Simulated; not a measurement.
# SiRu3N: one candidate of a structure search

The task: take a trial cell of SiRu3N to zero force and stress.

Computed with an electronic-structure code (DFT PBE, scalar-relativistic, plane waves, PAW, unless a step's input says otherwise).

### Step 1. The starting structure

It takes space group Pm-3m (No. 221, cubic). Conventional cell: a = 3.840 Å, b = 3.840 Å, c = 3.840 Å, α = 90.00°, β = 90.00°, γ = 90.00°. Si (site symmetry m-3m) has 12 Ru at 2.72 Å as nearest neighbours. Ru (site symmetry 4/mmm) has 2 N at 1.92 Å and 4 Si at 2.72 Å and 8 Ru at 2.72 Å as nearest neighbours. Around N (site symmetry m-3m) lie 6 Ru at 1.92 Å.

Structure file:

```cif
data_structure
_symmetry_space_group_name_H-M 'Pm-3m'
_symmetry_Int_Tables_number 221
_cell_length_a 3.8397
_cell_length_b 3.8397
_cell_length_c 3.8397
_cell_angle_alpha 90.000
_cell_angle_beta 90.000
_cell_angle_gamma 90.000
_cell_volume 56.61
loop_
_atom_site_label
_atom_site_type_symbol
_atom_site_symmetry_multiplicity
_atom_site_Wyckoff_symbol
_atom_site_fract_x
_atom_site_fract_y
_atom_site_fract_z
_atom_site_occupancy
Si1 Si 1 b 0.50000 0.50000 0.50000 1
Ru1 Ru 3 d 0.50000 0.00000 0.00000 1
N1 N 1 a 0.00000 0.00000 0.00000 1
```

Recipe of the guess: species swapped into a database cell of CdNi3C (Pm-3m, No. 221), with Si on the Cd sites, Ru on the Ni sites and N on the C sites. Lengths come from tabulated atomic sizes and are only a guess.

### Step 2. The guess as it stands, on a coarse mesh

input.yaml reads:

```yaml
crystal:
  lattice:
    - [3.83971472, 0.0, 0.0]
    - [0.0, 3.83971472, 0.0]
    - [0.0, 0.0, 3.83971472]
  atoms:
    - { symbol: Si, position: [0.5, 0.5, 0.5] }
    - { symbol: Ru, position: [0.5, 0.0, 0.0], spin: 1.0 }
    - { symbol: Ru, position: [0.0, 0.5, 0.0], spin: 1.0 }
    - { symbol: Ru, position: [0.0, 0.0, 0.5], spin: 1.0 }
    - { symbol: "N", position: [0.0, 0.0, 0.0] }
basis:
  ecutwfc: 420
kpoints:
  mp_grid: { grid: [4, 4, 4] }
hamiltonian:
  xc: pbe
scf:
  occupations: { method: gaussian, width: 0.1 }
  lower_state_search: "off"
output:
  forces: true
  stress: true
  eigenvalues: true
  populations: true
magnetization:
  spin_polarized: true
```

Started as:

```console
> dft run input.yaml --threads 1 --pin off --max-ram 2048MiB --backend cpu --events-out ev --progress --plain --runs-dir out
```

Standard output (excerpt; [...] marks lines left out):

```text
Warning: RAYON_NUM_THREADS=1 ignored (pool sized by the plan → 1); use --threads N
[...]
Pseudopotentials: kind: paw
Pseudopotential: Si, paw, valence charge 4, recommended cutoff 420 eV (normal), Si.paw
Pseudopotential: Ru, paw, valence charge 16, recommended cutoff 420 eV (normal), Ru.paw
Pseudopotential: N, paw, valence charge 5, recommended cutoff 420 eV (normal), N.paw
Functional definition: PBE
[...]
Crystal: 5 atoms, lattice volume = 56.610 Å³
Basis set: ecut = 420 eV, 1141 PW (Γ), exchange–correlation on 54×54×54 points (8 copies of the dense FFT grid, shifted against one another)
Bands: 36, of which v1, the nominal top of the filled ones, is band 29 counted from 1 (28 counted from 0)
Symmetry: 48 space group operations
Space group: Pm-3m (ITA 221), of the structure as read, at distance tolerance 3.8e-5 Å
Magnetic group: BNS 221.92 (UNI 1594), of the structure as read, at distance tolerance 3.8e-5 Å
k-points: 10 of 64
[...]
Starting moments: Σ|m| = 3 μB on 3 of 5 sites
[...]
SCF iter   1: F=—  HF=-18656.038734 eV  |F-HF|=—  |Δ(HF+E_count)|=         —  Δρ=1.01e-1 (↑1.01e-1 ↓4.57e-2)  dr2=9.09e0  dr2_m=1.29e0  M=0.330 μB ∫|m|=0.460 μB  β_m=0.30  ethr=3.10e-3  ⟨swp⟩=5.7  Hψ=2871  notcnv=0
[...]
spin=Collinear: Kerker preconditioning applied to the charge; magnetization (m = ρ↑ − ρ↓) channel mixes plain (no charge-response kernel on spin).
[...]
spin-set hold released at iteration 7 (site moments contracting): the magnetisation degrees of freedom join the quasi-Newton model from the next iteration; the mixer history was flushed
[...]
WARN: the starting moments were not kept: the SCF closed with an absolute magnetisation of 1.3e-5 μB, where they sum to 3 μB in size (3 sites). That is at most 0.1 of that sum. Measured as dr2_m measures the in/out step, that magnetisation stands 3.6e-11 eV from none, at or under the [...]
SCF converged after 15 iterations
Magnetization: 0.0000 μB (28.5000 up, 28.5000 down)
Absolute magnetization: 0.0000 μB (∫|ρ↑−ρ↓|, with the PAW one-centre terms)
Spin contamination: 0.0000 ħ² per cell (⟨S²⟩ above its minimum at these occupations)
Per-site moments (μB) at R_I (Å): [(1.5790374075358485e-7, 1.1199739304876948), (3.0585331116405072e-6, 0.791941161), (3.0585331115428913e-6, 0.791941161), (3.05853311169032e-6, 0.791941161), (5.239279249075571e-7, 0.791941161)]
Free energy (F): -18654.287620 eV
[...]
E sigma→0 (E₀):  -18654.276783 eV
Entropy (-TS):   -0.021675 eV (-4.335 meV/atom)
Fermi energy:    22.103069 eV
[...]
--- Forces (eV/Å), atoms counted from 1 ---
  atom   1  Si     0.00000000    -0.00000000     0.00000000
  atom   2  Ru    -0.00000000    -0.00000000     0.00000000
  atom   3  Ru     0.00000000     0.00000000    -0.00000000
  atom   4  Ru     0.00000000     0.00000000     0.00000000
  atom   5  N     -0.00000000    -0.00000000     0.00000000
[...]
--- Stress (GPa, compression-positive) ---
       36.025533      -0.000000       0.000000
       -0.000000      36.025533       0.000000
        0.000000      -0.000000      36.025533
  P = ⅓ Tr σ = 36.0255 GPa (360.255 kbar)
--- Band table (eV; the first three rows and the last of 20) ---
[...]
--- Löwdin populations: 5 sites ---
  site symbol       q [e]    m [muB]
     0     Si      3.9572     0.0000
     1     Ru     15.7442     0.0000
     2     Ru     15.7442     0.0000
     3     Ru     15.7442     0.0000
     4      N      5.4707     0.0000
  spilling = 0.005955 (of n_electrons = 57.000000)
```

It took 8.6 s on 1 thread of Arm Neoverse N1, shared host; peak memory 0.31 GiB.

By site:

| atom | Löwdin electrons |
| --- | --- |
| Si1 | 3.96 |
| Ru2 | 15.74 |
| Ru3 | 15.74 |
| Ru4 | 15.74 |
| N5 | 5.47 |

The Löwdin counts miss 0.34 of the 57 electrons, which the atomic orbitals do not span, so they are no charges.

The probe gives pressure 36.0 GPa, largest force 0.00 eV/Å, gap on this mesh none (metal). A guess like this is first relaxed loosely on the coarse mesh.

### Step 3. Rough relaxation on the coarse mesh

Edit input.yaml of step 2 so:

```diff
@@ -27 +27,6 @@
   spin_polarized: true
+relax:
+  adjacent_minimum: "off"
+  f_tol: 0.04
+  max_steps: 70
+  cell: { stress_tol: 0.4 }
```

Started as:

```console
> dft run input.yaml --threads 1 --pin off --max-ram 2048MiB --backend cpu --events-out ev --progress --plain --runs-dir out
```

Standard output:

```text
Warning: RAYON_NUM_THREADS=1 ignored (pool sized by the plan → 1); use --threads N
Engine: dft, aarch64-unknown-linux-gnu
[... 5 set-up lines as earlier in the session ...]
  parameter kappa = 0.804
  parameter beta = 0.06672455060314922
  exchange = pbe_x(kappa = kappa, mu = beta*pi^2/3)
  correlation = pbe_c(beta = beta)
Crystal: 5 atoms, lattice volume = 56.610 Å³
Basis set: ecut = 420 eV, 1141 PW (Γ), exchange–correlation on 54×54×54 points (8 copies of the dense FFT grid, shifted against one another)
Bands: 36, of which v1, the nominal top of the filled ones, is band 29 counted from 1 (28 counted from 0)
[... 2 set-up lines as earlier in the session ...]
Magnetic group: BNS 221.92 (UNI 1594), of the structure as read, at distance tolerance 3.8e-5 Å
k-points: 10 of 64
Non-local potential: Si, projectors of the file, l = 0: 2, l = 1: 2, l = 2: 2
Non-local potential: Ru, projectors of the file, l = 0: 3, l = 1: 2, l = 2: 2, l = 3: 1
Non-local potential: N, projectors of the file, l = 0: 2, l = 1: 2, l = 2: 1
PAW form: soft (Blöchl's): semilocal exchange-correlation on the pseudo side does not see the compensation charge
PAW one-centre angular grid: Si, 110 points (default); XC on 64 Gauss nodes
PAW one-centre angular grid: Ru, 590 points (default); XC on 64 Gauss nodes
PAW one-centre angular grid: N, 110 points (default); XC on 64 Gauss nodes
Initial density: superposition of atomic densities (chi_scale 0.1, normalization cell, long waves kept (reshape's long-wave potential 0.04 eV rms))
Starting moments: Σ|m| = 3 μB on 3 of 5 sites
Initial wavefunctions: pseudopotential atomic-orbital guess
Functional: x = pbe(κ = 0.804, μ = 0.2195149727645171), c = pbe(β = 0.06672455060314922)
SCF iter   1: F=—  HF=-18656.038734 eV  |F-HF|=—  |Δ(HF+E_count)|=         —  Δρ=1.01e-1 (↑1.01e-1 ↓4.57e-2)  dr2=9.09e0  dr2_m=1.29e0  M=0.330 μB ∫|m|=0.460 μB  β_m=0.30  ethr=3.10e-3  ⟨swp⟩=5.7  Hψ=2871  notcnv=0
preconditioner: auto → Kerker (q_TF=auto, 2.731 Å⁻¹)  [metal: Δε(μ)=0.076 eV  Ē_g=8.559 eV  σ=0.100 eV  W_gap=0.40  n_scr=18 (ndim 8)  ℏωp=28.4 eV  f_vac=0.000  D(μ)=2.79/eV (n_scr^D=26)]
spin=Collinear: Kerker preconditioning applied to the charge; magnetization (m = ρ↑ − ρ↓) channel mixes plain (no charge-response kernel on spin).
SCF iter   2: F=—  HF=-18654.688394 eV  |F-HF|=—  |Δ(HF+E_count)|=    1.35e0  Δρ=5.91e-2 (↑5.91e-2 ↓2.94e-2)  dr2=2.41e0  dr2_m=6.09e-1  M=0.391 μB ∫|m|=0.488 μB  β_m=0.30  ethr=3.10e-3  ⟨swp⟩=2.1  Hψ=1274  notcnv=0  defer=28
SCF iter   3: F=—  HF=-18654.240130 eV  |F-HF|=—  |Δ(HF+E_count)|=   4.48e-1  Δρ=2.64e-2 (↑2.48e-2 ↓2.64e-2)  dr2=2.67e-1  dr2_m=2.65e-1  M=0.462 μB ∫|m|=0.579 μB  β_m=0.30  ethr=3.10e-3  ⟨swp⟩=2.1  Hψ=1140  notcnv=0  defer=28
SCF iter   4: F=—  HF=-18654.234976 eV  |F-HF|=—  |Δ(HF+E_count)|=   5.15e-3  Δρ=1.76e-2 (↑1.76e-2 ↓1.73e-2)  dr2=2.93e-2  dr2_m=1.48e-1  M=0.427 μB ∫|m|=0.515 μB  β_m=0.30  ethr=4.68e-4  ⟨swp⟩=2.1  Hψ=1096  notcnv=0  defer=28
SCF iter   5: F=—  HF=-18654.253621 eV  |F-HF|=—  |Δ(HF+E_count)|=   1.86e-2  Δρ=1.43e-2 (↑1.23e-2 ↓1.43e-2)  dr2=1.08e-2  dr2_m=8.80e-2  M=0.371 μB ∫|m|=0.450 μB  β_m=0.30  ethr=5.15e-5  ⟨swp⟩=2.2  Hψ=1026  notcnv=0  defer=28
SCF iter   6: F=—  HF=-18654.264199 eV  |F-HF|=—  |Δ(HF+E_count)|=   1.06e-2  Δρ=1.04e-2 (↑1.04e-2 ↓9.77e-3)  dr2=7.16e-4  dr2_m=5.24e-2  M=0.337 μB ∫|m|=0.394 μB  β_m=0.30  ethr=1.89e-5  ⟨swp⟩=2.6  Hψ=1256  notcnv=0  defer=28
SCF iter   7: F=—  HF=-18654.272208 eV  |F-HF|=—  |Δ(HF+E_count)|=   8.01e-3  Δρ=7.96e-3 (↑7.82e-3 ↓7.96e-3)  dr2=1.76e-4  dr2_m=3.23e-2  M=0.298 μB ∫|m|=0.346 μB  β_m=0.30  ethr=1.26e-6  ⟨swp⟩=2.1  Hψ=1181  notcnv=0  defer=28
Mixer restart at iter 7: flushing history
spin-set hold released at iteration 7 (site moments contracting): the magnetisation degrees of freedom join the quasi-Newton model from the next iteration; the mixer history was flushed
SCF iter   8: F=—  HF=-18654.277187 eV  |F-HF|=—  |Δ(HF+E_count)|=   4.98e-3  Δρ=6.30e-3 (↑6.19e-3 ↓6.30e-3)  dr2=1.15e-4  dr2_m=2.02e-2  M=0.267 μB ∫|m|=0.305 μB  β_m=0.57  ethr=3.09e-7  ⟨swp⟩=2.0  Hψ=1014  notcnv=0  defer=28
SCF iter   9: F=—  HF=-18654.286304 eV  |F-HF|=—  |Δ(HF+E_count)|=   9.12e-3  Δρ=1.51e-3 (↑1.51e-3 ↓1.47e-3)  dr2=6.59e-6  dr2_m=1.15e-3  M=0.131 μB ∫|m|=0.142 μB  β_m=0.82  ethr=2.02e-7  ⟨swp⟩=3.0  Hψ=1469  notcnv=0  defer=28
SCF iter  10: F=—  HF=-18654.287340 eV  |F-HF|=—  |Δ(HF+E_count)|=   1.04e-3  Δρ=7.01e-4 (↑6.72e-4 ↓7.01e-4)  dr2=3.52e-6  dr2_m=2.44e-4  M=0.070 μB ∫|m|=0.074 μB  β_m=0.91  ethr=1.16e-8  ⟨swp⟩=3.0  Hψ=1840  notcnv=0  defer=28
SCF iter  11: F=—  HF=-18654.287735 eV  |F-HF|=—  |Δ(HF+E_count)|=   3.95e-4  Δρ=1.80e-4 (↑1.16e-4 ↓1.80e-4)  dr2=4.01e-5  dr2_m=3.22e-6  M=0.004 μB ∫|m|=0.004 μB  β_m=0.84  ethr=6.18e-9  ⟨swp⟩=3.1  Hψ=1847  notcnv=0  defer=28
SCF iter  12: F=—  HF=-18654.287619 eV  |F-HF|=—  |Δ(HF+E_count)|=   1.16e-4  Δρ=7.23e-5 (↑7.23e-5 ↓3.45e-5)  dr2=1.99e-6  dr2_m=1.16e-6  M=-0.001 μB ∫|m|=0.002 μB  β_m=0.92  ethr=6.18e-9  ⟨swp⟩=2.4  Hψ=1298  notcnv=0  defer=29
iter 13 did not close the SCF: its close was put off for a magnetic moment that had not settled (scf_convergence_deferred on its scf_iter line)
SCF iter  13: F=-18654.287620 eV  HF=-18654.287620 eV  |F-HF|=2.97e-8  |Δ(HF+E_count)|=   1.11e-6  Δρ=1.62e-5 (↑1.62e-5 ↓1.12e-5)  dr2=6.14e-8  dr2_m=8.65e-8  M=0.000 μB ∫|m|=0.001 μB  β_m=0.96  ethr=1.75e-10  ⟨swp⟩=8.3  Hψ=3288  notcnv=0
iter 14 did not close the SCF: its close was put off for a magnetic moment that had not settled (scf_convergence_deferred on its scf_iter line)
SCF iter  14: F=-18654.287620 eV  HF=-18654.287620 eV  |F-HF|=1.67e-10  |Δ(HF+E_count)|=   9.16e-8  Δρ=1.92e-6 (↑1.92e-6 ↓1.44e-6)  dr2=1.75e-9  dr2_m=9.45e-10  M=0.000 μB ∫|m|=0.000 μB  β_m=0.98  ethr=1.08e-10  ⟨swp⟩=2.5  Hψ=2559  notcnv=0
SCF iter  15: F=-18654.287620 eV  HF=-18654.287620 eV  |F-HF|=5.46e-11  |Δ(HF+E_count)|=  7.93e-10  Δρ=3.10e-7 (↑1.66e-7 ↓3.10e-7)  dr2=1.02e-10  dr2_m=1.28e-11  M=0.000 μB ∫|m|=0.000 μB  ethr=3.07e-12  ⟨swp⟩=1.0  Hψ=1836  notcnv=0
WARN: the starting moments were not kept: the SCF closed with an absolute magnetisation of 1.3e-5 μB, where they sum to 3 μB in size (3 sites). That is at most 0.1 of that sum. Measured as dr2_m measures the in/out step, that magnetisation stands 3.3e-11 eV from none, at or under the dr2_threshold of 1.0e-7 eV: it is no larger than a step whose dr2_m would equal this threshold. The system may hold no moment; this SCF shows only that its start led to no more than that. To try another start: raise the starting moments (crystal.atoms[].spin, magnetization.per_species, magnetization.initial_magnetization, or on a non-collinear deck that types none of these the spinor_matrix: blocks that start its atoms; where the total moment is fixed, keep their sum and leave initial_magnetization as it is; typed ones take the place of any that the run laid by itself, positive ones on a crystal's lanthanoids without a Hubbard term where scf.initial_density.shell_occupations: [] is typed) or, if the notice of its spin-set hold's release reads "site moments contracting" or "site moments show no strong build", lengthen the hold (scf.mixing.spin_hold: { on: { confirm: 4 } }). Each may lead to a state that holds a moment. A second SCF, from the converged charge density, with the starting moments and any scf.initial_density.shell_occupations laid on it anew, would have followed, and was not run: the deck does not ask for one (magnetization.retry_lost_moments is false, the default). To let it run, set magnetization.retry_lost_moments: true and run the deck again, where that key's refused combinations let it; where memory then withholds it, that run's warning says so.
SCF 1 converged in 15 iterations: F = -18654.287620 eV  dr2 = 1.02e-10
relax step   1: F+E_penalty+E_count = -18654.28762002 eV  Δ(F+E_penalty+E_count) = +0.000e0 eV  max|allowed force component| = 8.052e-29 eV/Å  Δτ_max = 0.0000 Å  P = +36.026 GPa  Ω = 56.610 Å³  (15 SCF iters, dr2 threshold 1.00e-7 eV, accepted)
[... 22 lines left out ...]
relax step   2: F+E_penalty+E_count = -18654.92319865 eV  Δ(F+E_penalty+E_count) = -6.356e-1 eV  max|allowed force component| = 8.073e-30 eV/Å  Δτ_max = 0.0000 Å  P = -1.090 GPa  Ω = 63.212 Å³  energy of the carried Pulay correction = -9.050e-3 eV  (10 SCF iters, dr2 threshold 5.00e-7 eV, accepted)
[... 18 lines left out ...]
relax step   3: F+E_penalty+E_count = -18654.92434318 eV  Δ(F+E_penalty+E_count) = -1.145e-3 eV  max|allowed force component| = 1.494e-29 eV/Å  Δτ_max = 0.0000 Å  P = -0.192 GPa  Ω = 62.996 Å³  energy of the carried Pulay correction = -8.770e-3 eV  (8 SCF iters, dr2 threshold 5.00e-7 eV, accepted)
[... 11 lines left out ...]
relax step   4: F+E_penalty+E_count = -18654.93796757 eV  Δ(F+E_penalty+E_count) = -1.362e-2 eV  max|allowed force component| = 4.944e-30 eV/Å  Δτ_max = 0.0000 Å  P = +0.090 GPa  Ω = 62.996 Å³  stress off target by 9.04e-2 GPa  SCF on the basis re-selected at this cell (its energy is not comparable with the rows above)  (5 SCF iters)
basis re-selected at this cell: Δ(F+E_penalty+E_count) = -1.362e-2 eV, ΔP = +0.282 GPa vs the last step (what re-selecting the basis moved, of the pressure what is left beyond the Pulay correction that the steps carried, after the strain that the cell walked since its last selection, with what the two solves' SCF thresholds leave and, on support functions, any second-order correction that the steps lacked; it is no measure of the basis error at this ecutwfc). This SCF's stress stands 9.04e-2 GPa from its target on what of the cell is left free (relax.cell.stress_tol is 4.00e-1 GPa) and its largest allowed force component is 4.94e-30 eV/Å (relax.f_tol is 4.00e-2 eV/Å): within both
SCF converged after 5 iterations
Magnetization: 0.0000 μB (28.5000 up, 28.5000 down)
Absolute magnetization: 0.0000 μB (∫|ρ↑−ρ↓|, with the PAW one-centre terms)
Spin contamination: 0.0000 ħ² per cell (⟨S²⟩ above its minimum at these occupations)
Per-site moments (μB) at R_I (Å): [(2.5625759251607474e-8, 1.1605950908190497), (1.0886857434943887e-6, 0.820664658929967), (1.088685743347945e-6, 0.820664658929967), (1.088685743649878e-6, 0.820664658929967), (-8.388624621709173e-8, 0.820664658929967)]
Free energy (F): -18654.937968 eV
Harris-Foulkes:  -18654.937968 eV  (|F-HF|=2.63e-9)
Internal energy: -18654.915745 eV  (E = F + TS)
E sigma→0 (E₀):  -18654.926856 eV
Entropy (-TS):   -0.022222 eV (-4.444 meV/atom)
Fermi energy:    19.334236 eV
--- Per-component energies (eV) ---
  E_band       = -287.904925
  E_kinetic    = 1722.239733
  E_local      = -5320.483834  (includes V_loc(G=0)·N_el)
  E_nonlocal   = 1105.557130
  E_hartree    = 1867.811693
  E_xc         = -686.602318
  E_vxc        = -840.692045  (∫ρ·V_xc dr)
  E_paw        = -11024.896936  (= ΣΔE_a)
  E_vpaw       = -690.149785  (= ΣTr[D̂ρ^β])
  E_aug_tail   = -0.000383  (compensation charges beyond the density's cutoff)
  E_ewald      = -6318.540830
  E_smearing   = -0.022222  (= −TS)
  E_closure    = -0.000000  (closes the sum)
  Σ components = -18654.937968   (vs F -18654.937968, Δ=0.00e0)
--- Forces (eV/Å), atoms counted from 1 ---
  atom   1  Si     0.00000000     0.00000000    -0.00000000
  atom   2  Ru     0.00000000    -0.00000000     0.00000000
  atom   3  Ru     0.00000000    -0.00000000    -0.00000000
  atom   4  Ru     0.00000000     0.00000000     0.00000000
  atom   5  N      0.00000000     0.00000000     0.00000000
  max |Σ_I F_I| component: 1.74e-29 eV/Å
--- Stress (GPa, compression-positive) ---
        0.090428      -0.000000      -0.000000
       -0.000000       0.090428       0.000000
       -0.000000       0.000000       0.090428
  P = ⅓ Tr σ = 0.0904 GPa (0.904 kbar)
--- Band table (eV; the first three rows and the last of 20) ---
  k-point 0 ↑: bands = ["-53.9822", "-53.8744", "-53.8744", "-24.5431", "-24.5431", "-24.5431", "-23.6960", "-23.6960", "-23.6960", "-23.6947", "-23.6947", "-23.6947", "0.3306", "8.7799", "13.7618", "13.7618", "13.7618", "13.8795", "13.8795", "13.8795", "14.5343", "14.5343", "17.6714", "17.6714", "17.6714", "18.0425", "18.0425", "18.7711", "18.7711", "18.7711", "20.1244", "20.1244", "20.1244", "20.1495", "21.3288", "24.9057"]
[... 3 lines left out ...]
--- Relaxed structure (3 steps of the walk, 3 accepted, 1 SCFs on fresh bases) ---
  F+E_penalty+E_count = -18654.93796757 eV   max|allowed force component| = 4.944e-30 eV/Å   (the final SCF, on the basis selected at the relaxed cell)
  cell:  # Å, volume = 62.9963 Å³
    - [3.9789801645089304, 9.429032019395841e-35, 1.0432120532097526e-33]
    - [9.429032019395841e-35, 3.9789801645089304, 0.0]
    - [1.0432120532097526e-33, 0.0, 3.9789801645089304]
  atoms:
    - { symbol: Si, position: [0.5, 0.5, 0.5] }
    - { symbol: Ru, position: [0.5, -2.4744688304110174e-34, -1.7388159348834143e-34] }
    - { symbol: Ru, position: [-1.6318118773521276e-33, 0.5, 9.362855033987659e-35] }
    - { symbol: Ru, position: [6.4202434518773115e-34, -1.1369181112699257e-34, 0.5] }
    - { symbol: N, position: [1.778942456457643e-33, 1.8725710067975465e-34, -4.0126521574232416e-35] }
--- Löwdin populations: 5 sites ---
  site symbol       q [e]    m [muB]
     0     Si      4.0158     0.0000
     1     Ru     15.7159     0.0000
     2     Ru     15.7159     0.0000
     3     Ru     15.7159     0.0000
     4      N      5.5186    -0.0000
  spilling = 0.005575 (of n_electrons = 57.000000)
```

Wall time 25 s (1 thread of Arm Neoverse N1, shared host); peak memory 0.33 GiB.

Relaxation path:

| step | energy from step 1 (eV/cell) | largest force component (eV/Å) | pressure (GPa) | volume (Å³) |
| --- | --- | --- | --- | --- |
| 1 | 0.0000 | 0.0000 | 36.03 | 56.61 |
| 2 | -0.6356 | 0.0000 | -1.09 | 63.21 |
| 3 | -0.6367 | 0.0000 | -0.19 | 63.00 |
| 4 | -0.6503 | 0.0000 | 0.09 | 63.00 |

Step 1 is the start. Step 4 repeats the geometry before it on a plane-wave basis chosen anew for that cell, so its energy need not be comparable with the rows above.

|  | before | after | change |
| --- | --- | --- | --- |
| a (Å) | 3.840 | 3.979 | +3.6 % |
| b (Å) | 3.840 | 3.979 | +3.6 % |
| c (Å) | 3.840 | 3.979 | +3.6 % |
| volume (Å³/atom) | 11.32 | 12.60 | +11.3 % |
| shortest distance (Å) | 1.920 | 1.989 | +3.6 % |
| space group (0.01 Å) | Pm-3m | Pm-3m | same |

The run keeps the 48 symmetry operations of the start, so it could not have lowered the symmetry.

Per atom:

| atom | Löwdin electrons |
| --- | --- |
| Si1 | 4.02 |
| Ru2 | 15.72 |
| Ru3 | 15.72 |
| Ru4 | 15.72 |
| N5 | 5.52 |

The Löwdin counts miss 0.32 of the 57 electrons, which the atomic orbitals do not span, so they are no charges.

[end of part 1 of 2]
